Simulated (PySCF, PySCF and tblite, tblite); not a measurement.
# C₅H₁₁NO: a path driven as pyramidal inversion, and NMR exchange, part 2 of 2

PySCF and tblite. Atoms count from 0. Earlier steps stand in the parts before.

## Step 9: Shieldings, start: PBE0/pcSseg-1 in chloroform

The job: settings as JSON, then the geometry in Å.

```
{"job": {"kind": "nmr", "xc": "PBE0", "basis": "pcSseg-1", "solvent": "chloroform", "pop": false}, "charge": 0, "multiplicity": 1}
C      2.692477    -0.182258    -0.170728
O      1.439610    -0.753194    -0.451373
N      0.489213    -0.340921     0.531369
C     -0.628659    -1.247510     0.675701
C     -0.809599     0.072097     0.022411
C     -1.443974     1.199609     0.804993
C     -1.058898     0.112905    -1.466383
H      2.652267     0.909999    -0.224505
H      3.049565    -0.480429     0.819154
H      3.361632    -0.566255    -0.938585
H     -0.948678    -1.405783     1.696302
H     -0.635232    -2.130125     0.049415
H     -1.132322     2.161218     0.402427
H     -2.528603     1.132347     0.742363
H     -1.143952     1.147027     1.847627
H     -0.480158    -0.658691    -1.968165
H     -0.767032     1.081251    -1.869516
H     -2.116414    -0.044969    -1.669995
```

The program printed:

```text
coarse grid: 14400 points
cycle   1  E = -326.5042881694  dE =  8.420e-01  |g| = 5.405e-01  |ddm| = 3.623e+00
cycle   2  E = -326.4706878747  dE =  3.360e-02  |g| = 7.088e-01  |ddm| = 8.482e-01
cycle   3  E = -326.5624041382  dE = -9.172e-02  |g| = 1.157e-01  |ddm| = 5.078e-01
cycle   4  E = -326.5647659058  dE = -2.362e-03  |g| = 3.389e-02  |ddm| = 1.015e-01
cycle   5  E = -326.5650206041  dE = -2.547e-04  |g| = 4.451e-03  |ddm| = 2.886e-02
cycle   6  E = -326.5650241230  dE = -3.519e-06  |g| = 2.252e-03  |ddm| = 5.787e-03
final grid: 137336 points
cycle   7  E = -326.6163582534  dE = -3.493e-05  |g| = 1.208e-02  |ddm| = 3.010e-02
cycle   8  E = -326.6163265603  dE =  3.169e-05  |g| = 1.782e-02  |ddm| = 2.163e-02
cycle   9  E = -326.6163892071  dE = -6.265e-05  |g| = 1.978e-03  |ddm| = 1.278e-02
cycle  10  E = -326.6163900059  dE = -7.988e-07  |g| = 1.858e-04  |ddm| = 1.460e-03
cycle  11  E = -326.6163900096  dE = -3.642e-09  |g| = 1.333e-04  |ddm| = 2.569e-04
cycle  12  E = -326.6163900134  dE = -3.890e-09  |g| = 1.909e-05  |ddm| = 1.118e-04
cycle  13  E = -326.6163900135  dE = -6.060e-11  |g| = 7.600e-06  |ddm| = 1.962e-05
converged SCF energy = -326.6163900135

GIAO shielding tensors (ppm)
atom      isotropic    diamagn.    paramagn.     s11        s22        s33       span
  0 C      123.275     244.028    -120.753     93.026     94.755    182.043     89.016
  1 O      210.733     397.306    -186.573    103.459    146.781    381.958    278.499
  2 N       98.682     317.343    -218.661      3.308     19.574    273.165    269.858
  3 C      147.901     254.956    -107.055    116.104    146.104    181.495     65.391
  4 C      148.587     253.534    -104.947    101.660    152.083    192.019     90.359
  5 C      159.212     245.174     -85.962    137.435    150.045    190.156     52.722
  6 C      168.915     245.749     -76.834    152.189    165.983    188.574     36.385
  7 H       28.017      30.274      -2.258     23.427     26.558     34.065     10.638
  8 H       27.776      29.375      -1.599     23.571     25.856     33.900     10.329
  9 H       27.932      28.533      -0.601     24.411     24.698     34.686     10.274
 10 H       30.127      32.538      -2.411     24.783     26.977     38.620     13.837
 11 H       30.168      32.682      -2.514     25.611     28.845     36.048     10.437
 12 H       30.117      30.046       0.072     26.429     27.746     36.177      9.748
 13 H       30.304      28.894       1.410     26.060     27.600     37.251     11.191
 14 H       31.081      30.423       0.658     26.253     28.837     38.152     11.899
 15 H       30.452      30.796      -0.343     24.948     29.707     36.702     11.754
 16 H       30.449      30.372       0.076     26.574     27.872     36.900     10.326
 17 H       30.187      29.085       1.102     26.042     27.562     36.956     10.914
```

Wall time 11 s (1 thread of AMD EPYC 9R45, shared host); peak memory 0.92 GiB.

Key values: HOMO -6.77 eV, LUMO 1.68 eV; dipole 0.88 D.

## Step 10: Single-point energy, saddle of leg 1: PBE0/pcSseg-1 in chloroform

The job: settings as JSON, then the geometry in Å.

```
{"job": {"kind": "sp", "xc": "PBE0", "basis": "pcSseg-1", "solvent": "chloroform", "pop": false}, "charge": 0, "multiplicity": 1}
C      2.671057    -0.026962     0.355338
O      1.783082    -0.635010    -0.579328
N      0.477869    -0.626073    -0.168034
C     -0.515844    -1.344941     0.506350
C     -0.770000    -0.003714    -0.169690
C     -0.980961     1.221829     0.704655
C     -1.574298     0.020883    -1.457091
H      2.430051     1.030384     0.497066
H      2.639664    -0.541970     1.319791
H      3.661778    -0.124754    -0.082874
H     -0.486094    -1.390495     1.595864
H     -0.912276    -2.251108     0.049596
H     -0.694421     2.122692     0.165099
H     -2.029382     1.307180     0.982927
H     -0.383383     1.153989     1.610249
H     -1.345754    -0.854109    -2.059023
H     -1.331298     0.910545    -2.034538
H     -2.639791     0.031636    -1.236357
```

The program printed:

```text
coarse grid: 14400 points
cycle   1  E = -326.4658532361  dE =  9.594e-01  |g| = 4.690e-01  |ddm| = 3.688e+00
cycle   2  E = -326.4592358393  dE =  6.617e-03  |g| = 5.281e-01  |ddm| = 7.504e-01
cycle   3  E = -326.5138627363  dE = -5.463e-02  |g| = 9.040e-02  |ddm| = 3.987e-01
cycle   4  E = -326.5151032335  dE = -1.240e-03  |g| = 3.288e-02  |ddm| = 7.592e-02
cycle   5  E = -326.5153287924  dE = -2.256e-04  |g| = 4.255e-03  |ddm| = 2.908e-02
cycle   6  E = -326.5153322417  dE = -3.449e-06  |g| = 1.835e-03  |ddm| = 5.034e-03
final grid: 137336 points
cycle   7  E = -326.5670976531  dE = -3.083e-05  |g| = 1.232e-02  |ddm| = 2.972e-02
cycle   8  E = -326.5670656636  dE =  3.199e-05  |g| = 1.806e-02  |ddm| = 2.182e-02
cycle   9  E = -326.5671287970  dE = -6.313e-05  |g| = 1.681e-03  |ddm| = 1.284e-02
cycle  10  E = -326.5671293867  dE = -5.897e-07  |g| = 1.035e-04  |ddm| = 1.266e-03
cycle  11  E = -326.5671293881  dE = -1.406e-09  |g| = 7.324e-05  |ddm| = 1.856e-04
cycle  12  E = -326.5671293894  dE = -1.261e-09  |g| = 1.381e-05  |ddm| = 7.191e-05
cycle  13  E = -326.5671293894  dE = -3.831e-11  |g| = 3.841e-06  |ddm| = 1.402e-05
converged SCF energy = -326.5671293894
```

Wall time 5.5 s (1 thread of AMD EPYC 9R45, shared host); peak memory 0.68 GiB.

Key values: HOMO -5.62 eV, LUMO 1.28 eV; dipole 1.85 D.

## Step 11: Second level: PBE0/pcSseg-1 + D3(BJ), IEF-PCM chloroform

The job: settings as JSON, then the geometry in Å.

```
{"job": {"smiles": "CON1CC1(C)C", "charge": 0, "mult": 1, "motion": "inversion", "what": "nitrogen in a small ring", "atoms": [2], "drives": [{"terms": [["t", [4, 1, 3, 2], 0.3333333333333333], ["t", [1, 3, 4, 2], 0.3333333333333333], ["t", [3, 4, 1, 2], 0.3333333333333333]], "neg": true, "n": 8}], "study": "path", "level": {"kind": "nmr", "xc": "PBE0", "basis": "pcSseg-1", "wide": true, "solvent": "chloroform"}, "fields": [250, 300, 400], "first": 5, "seed": 893, "kind": "pathvar"}, "charge": 0, "multiplicity": 1}
C      2.692477    -0.182258    -0.170728
O      1.439610    -0.753194    -0.451373
N      0.489213    -0.340921     0.531369
C     -0.628659    -1.247510     0.675701
C     -0.809599     0.072097     0.022411
C     -1.443974     1.199609     0.804993
C     -1.058898     0.112905    -1.466383
H      2.652267     0.909999    -0.224505
H      3.049565    -0.480429     0.819154
H      3.361632    -0.566255    -0.938585
H     -0.948678    -1.405783     1.696302
H     -0.635232    -2.130125     0.049415
H     -1.132322     2.161218     0.402427
H     -2.528603     1.132347     0.742363
H     -1.143952     1.147027     1.847627
H     -0.480158    -0.658691    -1.968165
H     -0.767032     1.081251    -1.869516
H     -2.116414    -0.044969    -1.669995
```

The program printed:

```text
stationary points (kcal/mol above the start)
  n  kind          group   xTB      DFT    lowest mode
  0  minimum      C1       0.00     0.00      21.7
  1  saddle       C1      19.55    30.90    -356.4
  2  minimum      C1      -0.01     0.00      28.1

GFN2-xTB energies: T/K, barrier G, reaction G (kcal/mol), k forward, k back (1/s)
 150.00    18.96     0.04    1.5e-15   1.72e-15
 200.00    19.06     0.06   1.24e-08   1.43e-08
 250.00    19.16     0.07   0.000184   0.000211
 298.15    19.27     0.08     0.0933      0.107
 350.00    19.39     0.10       11.5       13.2
 400.00    19.50     0.11        368        423
 500.00    19.75     0.14   4.85e+04   5.58e+04

PBE0/pcSseg-1 + D3(BJ) energies: T/K, barrier G, reaction G (kcal/mol), k forward, k back (1/s)
 150.00    29.97     0.05   1.33e-31   1.57e-31
 200.00    30.08     0.06   1.14e-20   1.34e-20
 250.00    30.18     0.08   4.31e-14   5.03e-14
 298.15    30.29     0.09   7.85e-10   9.15e-10
 350.00    30.40     0.11   1.51e-06   1.76e-06
 400.00    30.52     0.12   0.000352    0.00041
 500.00    30.77     0.15      0.743      0.862

PBE0/pcSseg-1 + D3(BJ), IEF-PCM chloroform energies: T/K, barrier G, reaction G (kcal/mol), k forward, k back (1/s)
 150.00    30.32     0.05   4.23e-32      5e-32
 200.00    30.42     0.06   4.82e-21   5.66e-21
 250.00    30.52     0.08   2.17e-14   2.53e-14
 298.15    30.63     0.09   4.41e-10   5.14e-10
 350.00    30.74     0.11   9.26e-07   1.08e-06
 400.00    30.86     0.12   0.000229   0.000266
 500.00    31.11     0.15      0.527      0.611
```

It took 45 s on 1 thread of AMD EPYC 9R45, shared host; peak memory 0.92 GiB. This counts the runs that the step sums up.

Barriers by level (kcal/mol; entropies in cal/(mol K)). Zero-point and thermal terms come from xTB in every row. ΔG‡ leaves symmetry out; the rate counts equivalent paths (a factor of 2); effective ΔG‡, where given, is the barrier that would give that rate by Eyring's equation alone:

```
                                     level    ΔE‡  with zero-point    ΔH‡   ΔS‡  ΔG‡ (298 K)  ΔE of reaction  k at 298 K (1/s)  effective ΔG‡
                                  GFN2-xTB  19.55            18.74  18.38  -3.0        19.27           -0.01             0.093          18.86
                    PBE0/pcSseg-1 + D3(BJ)  30.56            29.75  29.40  -3.0        30.29            0.00           7.8e-10          29.87
PBE0/pcSseg-1 + D3(BJ), IEF-PCM chloroform  30.90            30.10  29.74  -3.0        30.63            0.00           4.4e-10          30.22
```

## Step 12: What came out

What follows sums up all 2 parts.

| quantity | value |
| --- | --- |
| barrier (PBE0/pcSseg-1 + D3(BJ)) | ΔE‡ 30.6, ΔG‡(298 K) 30.3 kcal/mol |
| barrier (GFN2-xTB) | ΔE‡ 19.6 kcal/mol |
| rate at 298 K | 7.8e-10 s⁻¹ |
| end of the path | the start, renumbered or mirrored |
| coalescence of $^{13}$C C5 | 676 K at 400 MHz |
| stages that failed or stayed incomplete | 1 |

What this shows: DFT puts the top 30.6 kcal/mol above the start (xTB: 19.6); the rate from the DFT barrier is 7.8e-10 s⁻¹ at 298 K. An error of 1.4 kcal/mol changes that rate tenfold. The $^{13}$C lines of C5 and its partners, 989 Hz apart at 400 MHz, merge at 676 K, so by this path alone the exchange at 298 K is slow for them; other paths were not followed. PBE0/pcSseg-1 + D3(BJ), IEF-PCM chloroform moves the barrier from 30.6 to 30.9 kcal/mol.
